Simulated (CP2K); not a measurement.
**Ga2N2H6 (SMILES [NH2][GaH][NH][GaH2]): GFN1-xTB**

Aim: the energy difference between two shapes of Ga2N2H6 at GFN1-xTB, from 2 runs. 

The results are computed with CP2K 2026.2.

3 further runs of the same task are left out: 3 set aside as unsound or not needed.

## Step 1: The molecule

The species is Ga2N2H6 (10 atoms), meant as a singlet with charge 0. SMILES: `[NH2][GaH][NH][GaH2]`. Geometry: a GFN2-xTB relaxation, a rough one for these elements and not checked as a minimum. This is one conformer, not always the lowest.

Bond lengths: N1–Ga2 1.807 Å, Ga2–N3 1.858 Å, N3–Ga4 1.832 Å, N1–H5 1.014 Å, N1–H6 1.012 Å, Ga2–H7 1.542 Å, N3–H8 1.021 Å, Ga4–H9 1.555 Å, Ga4–H10 1.561 Å. Some angles: N1–Ga2–N3 119.8°, Ga2–N3–Ga4 135.0°, N1–Ga2–H7 123.1°, N3–Ga2–H7 117.1°, Ga2–N1–H5 121.8°, Ga2–N1–H6 126.4°, Ga2–N3–H8 111.3°, Ga4–N3–H8 113.8°, N3–Ga4–H9 121.2°, N3–Ga4–H10 117.0°.

## Step 2: Energy and gradient at GFN1-xTB

The input, job.inp:

```
&GLOBAL
    PROJECT job
    RUN_TYPE ENERGY_FORCE
    PRINT_LEVEL MEDIUM
&END GLOBAL
&FORCE_EVAL
    METHOD QUICKSTEP
    &DFT
        CHARGE 0
        MULTIPLICITY 1
        &QS
            METHOD XTB
            EPS_DEFAULT 1.0E-10
            &XTB
                GFN_TYPE 1
                CHECK_ATOMIC_CHARGES F
            &END XTB
        &END QS
        &POISSON
            PERIODIC NONE
            POISSON_SOLVER ANALYTIC
        &END POISSON
        &SCF
            SCF_GUESS ATOMIC
            EPS_SCF 1.0E-06
            MAX_SCF 25
            &OT ON
                MINIMIZER DIIS
                PRECONDITIONER FULL_ALL
                ENERGY_GAP 0.01
                STEPSIZE 0.02
            &END OT
            &OUTER_SCF
                EPS_SCF 1.0E-06
                MAX_SCF 3
            &END OUTER_SCF
        &END SCF
        &PRINT
            &MOMENTS
                PERIODIC F
                REFERENCE COM
                MAX_MOMENT 1
            &END MOMENTS
            &MO_CUBES
                NLUMO 3
                NHOMO -1
                WRITE_CUBE F
            &END MO_CUBES
            &HIRSHFELD OFF
            &END HIRSHFELD
        &END PRINT
    &END DFT
    &SUBSYS
        &CELL
            ABC [angstrom] 16.7 15.5 16.8
            PERIODIC NONE
        &END CELL
        &COORD
            N     -1.588560     0.540760    -1.273480
            Ga    -0.305230    -0.720780    -1.109680
            N      0.913190    -0.622320     0.289790
            Ga     1.130510     0.471940     1.742950
            H     -1.753920     1.232060    -0.550020
            H     -2.378410     0.516130    -1.906200
            H     -0.122720    -1.872590    -2.119110
            H      1.621430    -1.354070     0.216260
            H      0.136970     1.632040     2.033370
            H      2.346760     0.176830     2.676120
        &END COORD
        &TOPOLOGY
            &CENTER_COORDINATES
            &END CENTER_COORDINATES
        &END TOPOLOGY
    &END SUBSYS
    &PRINT
        &FORCES ON
        &END FORCES
    &END PRINT
&END FORCE_EVAL
```

Command:

```console
$ OMP_NUM_THREADS=1 cp2k.psmp job.inp > job.out
```

What it wrote:

```text
CP2K| version string:                                       CP2K version 2026.2
 CP2K| Input file name                                                   job.inp

 GLOBAL| Basis set file name                                           BASIS_SET
 GLOBAL| Potential file name                                           POTENTIAL
 GLOBAL| Coordinate file name                                      __STD_INPUT__
 GLOBAL| Method name                                                        CP2K
 GLOBAL| Project name                                                        job
 GLOBAL| Run type                                                   ENERGY_FORCE
 GLOBAL| FFT library                                                       FFTW3
 GLOBAL| Diagonalization library                                       ScaLAPACK
 GLOBAL| Global print level                                               MEDIUM
 GLOBAL| Total number of message passing processes                             1
 GLOBAL| Number of threads for this process                                    1
 GLOBAL| CPU model name                                                  UNKNOWN

 CELL| Volume [angstrom^3]:                                          4348.680000
 CELL| Vector a [angstrom]:      16.700     0.000     0.000   |a| =    16.700000
 CELL| Vector b [angstrom]:       0.000    15.500     0.000   |b| =    15.500000
 CELL| Vector c [angstrom]:       0.000     0.000    16.800   |c| =    16.800000
 CELL| Angle (b,c), alpha [degree]:                                    90.000000
 CELL| Angle (a,c), beta  [degree]:                                    90.000000
 CELL| Angle (a,b), gamma [degree]:                                    90.000000
 CELL| Numerically orthorhombic:                                             YES
 CELL| Periodicity                                                          NONE

 GENERATE|  Preliminary Number of Bonds generated:                             0
 GENERATE|  Achieved consistency in connectivity generation.

 xTB| Parameter file                                             xTB1_parameters
 xTB| Basis expansion STO-NG                                                   6
 xTB| Basis expansion STO-NG for Hydrogen                                      4
 xTB| Repulsive pair potential accuracy                               0.1000E-09
 xTB| Repulsive enhancement factor                                      0.000000
 xTB| Halogen interaction potential                                            T
 xTB| Halogen interaction potential cutoff radius                         20.000
 xTB| Nonbonded interactions                                                   F
 xTB| vdW potential type:                                              DFTD3(BJ)
 xTB| D3 Dispersion: Parameter                                         dftd3.dat
 xTB| Huckel constants ks kp kd                        1.850     2.250     2.000
 xTB| Huckel constants ksp k2sh                                  2.080     2.850
 xTB| Mataga-Nishimoto exponent                                            2.000
 xTB| Repulsion potential exponent                                         1.500
 xTB| Coordination number scaling kcn(s) kcn(p) kc     0.006    -0.003    -0.005
 xTB| Electronegativity scaling                                           -0.007
 xTB| Halogen potential scaling kxr kx2                          1.300     0.440
 xTB| SCC mixer:                                                       AUTO
 xTB| tblite accuracy:                                                 1.000E+00
 xTB| tblite SCC mixer damping:                                            0.400
 xTB| tblite SCC mixer iterations:                                           250
 xTB| tblite SCC mixer memory:                                               250
 xTB| tblite SCC mixer solver:                                         GVD
 xTB| tblite SCC mixer omega0:                                         1.000E-02
 xTB| tblite SCC mixer min weight:                                     1.000E+00
 xTB| tblite SCC mixer max weight:                                     1.000E+05
 xTB| tblite SCC mixer weight factor:                                  1.000E-02

 vdW POTENTIAL|                                                   Pair Potential
 vdW POTENTIAL|          DFT-D3 (Version 3.1)
 vdW POTENTIAL|          Potential Form: S. Grimme et al, JCP 132: 154104 (2010)
 vdW POTENTIAL|          BJ Damping: S. Grimme et al, JCC 32: 1456 (2011)
 vdW POTENTIAL|          Cutoff Radius [Bohr]:                             15.00
 vdW POTENTIAL|          s6 Scaling Factor:                               1.0000
 vdW POTENTIAL|          a1 Damping Factor:                               0.6300
 vdW POTENTIAL|          s8 Scaling Factor:                               2.4000
 vdW POTENTIAL|          a2 Damping Factor:                               5.0000
 vdW POTENTIAL|          Cutoff for CN calculation:                   0.1000E-05

 ATOMIC KIND INFORMATION

  1. Atomic kind: N                                     Number of atoms:       2

     Orbital Basis Set                                           Nitrogen_STO-6G

       Number of orbital shell sets:                                           2
       Number of orbital shells:                                               2
       Number of primitive Cartesian functions:                               12
       Number of Cartesian basis functions:                                    4
       Number of spherical basis functions:                                    4
       Norm type:                                                              2

[... 97 lines left out ...]
 Number of orbital functions:                                                 38
 Number of independent orbital functions:                                     38

 SCF WAVEFUNCTION OPTIMIZATION

  ----------------------------------- OT ---------------------------------------
  Minimizer      : DIIS                : direct inversion
                                         in the iterative subspace
                                         using   7 DIIS vectors
                                         safer DIIS on
  Preconditioner : FULL_ALL            : diagonalization, state selective
  Precond_solver : DEFAULT
  stepsize       :    0.02000000                  energy_gap     :    0.01000000
  eps_taylor     :   0.10000E-15                  max_taylor     :             4
  ----------------------------------- OT ---------------------------------------

  Step     Update method      Time    Convergence         Total energy    Change
  ------------------------------------------------------------------------------
     1 OT DIIS     0.20E-01    0.0     0.17091741       -12.0650578953 -1.21E+01
     2 OT DIIS     0.20E-01    0.0     0.05525758       -12.2263566829 -1.61E-01
     3 OT DIIS     0.20E-01    0.0     0.03184191       -12.2493066261 -2.29E-02
[... 20 lines of this table left out ...]
    24 OT DIIS     0.20E-01    0.0     0.00000069       -12.2730821872 -4.26E-11

  *** SCF run converged in    24 steps ***

  Core Hamiltonian energy:                                    -12.42215967222378
  Repulsive potential energy:                                   0.09866174531774
  Electronic energy:                                            0.04627991169601
  DFTB3 3rd order energy:                                       0.00687671343761
  Dispersion energy:                                           -0.00274088538299
  Correction for halogen bonding:                               0.00000000000000

  Total energy:                                               -12.27308218715542

  outer SCF iter =    1 RMS gradient =   0.69E-06 energy =        -12.2730821872
  outer SCF loop converged in   1 iterations or   24 steps

 MULLIKEN POPULATION ANALYSIS

  # Atom   Element   Kind        Atomic population                    Net charge
       1     N          1                 5.558156                     -0.558156
       3     N          1                 5.531993                     -0.531993
       2     Ga         2                 2.544692                      0.455308
[... 6 lines of this table left out ...]
      10     H          3                 1.124979                     -0.124979
 # Total charge                          22.000000                     -0.000000

 TB_DIPOLE| Dipole type                                             non-periodic
 TB_DIPOLE| Ref. Point [Bohr]      16.33114291      14.67488574      15.68207553
 TB_DIPOLE| Moment [a.u.]          -0.15610246      -0.05991943      -0.05699024
 TB_DIPOLE| Moment [Debye]         -0.39677284      -0.15229999      -0.14485472
 TB_DIPOLE| Derivative [a.u.]       0.00000000       0.00000000       0.00000000

 -------------------------------------------------------------------------------
 ----                             MULTIGRID INFO                            ----
 -------------------------------------------------------------------------------
 total grid count     :          2162              cutoff [a.u.]            1.00

 PW_GRID| Information for grid number                                          2
 PW_GRID| Cutoff [a.u.]                                                      1.0
 PW_GRID| spherical cutoff:                                                   NO
 PW_GRID|   Bounds   1             -7       7                Points:          15
 PW_GRID|   Bounds   2             -7       7                Points:          15
 PW_GRID|   Bounds   3             -7       7                Points:          15
 PW_GRID| Volume element (a.u.^3)   8.695         Volume (a.u.^3)     29346.3476
 PW_GRID| Grid span                                                    FULLSPACE

 POISSON| Solver                                                        ANALYTIC
 POISSON| Periodicity                                                       NONE

  Eigenvalues of the occupied subspace spin            1
 ---------------------------------------------
      -0.71284683     -0.69256836     -0.54388856     -0.53094973
      -0.52023246     -0.47304777     -0.44628307     -0.43473779
      -0.40461488     -0.39481292     -0.37672714
 Fermi Energy [eV] :  -10.251267

 ENERGY| Total FORCE_EVAL ( QS ) energy [hartree]            -12.273082187164036

 FORCES| Atomic forces [hartree/bohr]
 FORCES|   Atom     x               y               z               |f|
 FORCES|      1 -1.12184984E-02  1.17702324E-02  1.49046006E-04   1.62608515E-02
 FORCES|      2  7.88155526E-03 -1.53933505E-02 -4.90977055E-03   1.79772078E-02
 FORCES|      3  1.99595626E-03 -3.40787928E-03 -3.01766173E-03   4.97028821E-03
[... 7 lines of this table left out ...]
 FORCES| Sum     1.76724954E-16  2.45246531E-16  2.20960403E-16
 FORCES| Total atomic force                                       3.74434334E-16

 MEMORY| Estimated peak process memory [MiB]                                 155

 -------------------------------------------------------------------------------
 ----                             MULTIGRID INFO                            ----
 -------------------------------------------------------------------------------
 total grid count     :         10678              cutoff [a.u.]            1.00

 -------------------------------------------------------------------------------
 -                                                                             -
 -                                T I M I N G                                  -
 -                                                                             -
 -------------------------------------------------------------------------------
 SUBROUTINE                       CALLS  ASD         SELF TIME        TOTAL TIME
                                MAXIMUM       AVERAGE  MAXIMUM  AVERAGE  MAXIMUM
 CP2K                                 1  1.0    0.006    0.006    0.408    0.408
 qs_forces                            1  2.0    0.000    0.000    0.291    0.291
 qs_energies                          1  3.0    0.000    0.000    0.287    0.287
 scf_env_do_scf                       1  4.0    0.000    0.000    0.270    0.270
 scf_env_do_scf_inner_loop           24  5.0    0.002    0.002    0.262    0.262
 qs_scf_new_mos                      24  6.0    0.000    0.000    0.241    0.241
 qs_scf_loop_do_ot                   24  7.0    0.000    0.000    0.241    0.241
 ot_scf_mini                         24  8.0    0.000    0.000    0.230    0.230
 dbcsr_multiply_generic             562 11.1    0.014    0.014    0.214    0.214
 ot_mini                             24  9.0    0.000    0.000    0.153    0.153
 qs_ot_get_derivative                24 10.0    0.000    0.000    0.118    0.118
 qs_init_subsys                       1  2.0    0.003    0.003    0.109    0.109
 qs_dispersion_pairpot_init           1  3.0    0.096    0.096    0.096    0.096
 qs_ot_get_derivative_diag           23 11.0    0.000    0.000    0.089    0.089
 make_m2s                          1124 12.1    0.006    0.006    0.087    0.087
 -------------------------------------------------------------------------------

 -------------------------------------------------------------------------------
```

Run time: 0.81 s. Hardware: 1 thread of Arm Neoverse N1, shared host; peak memory 0.15 GiB.

(Part 1 of 2 ends here.)
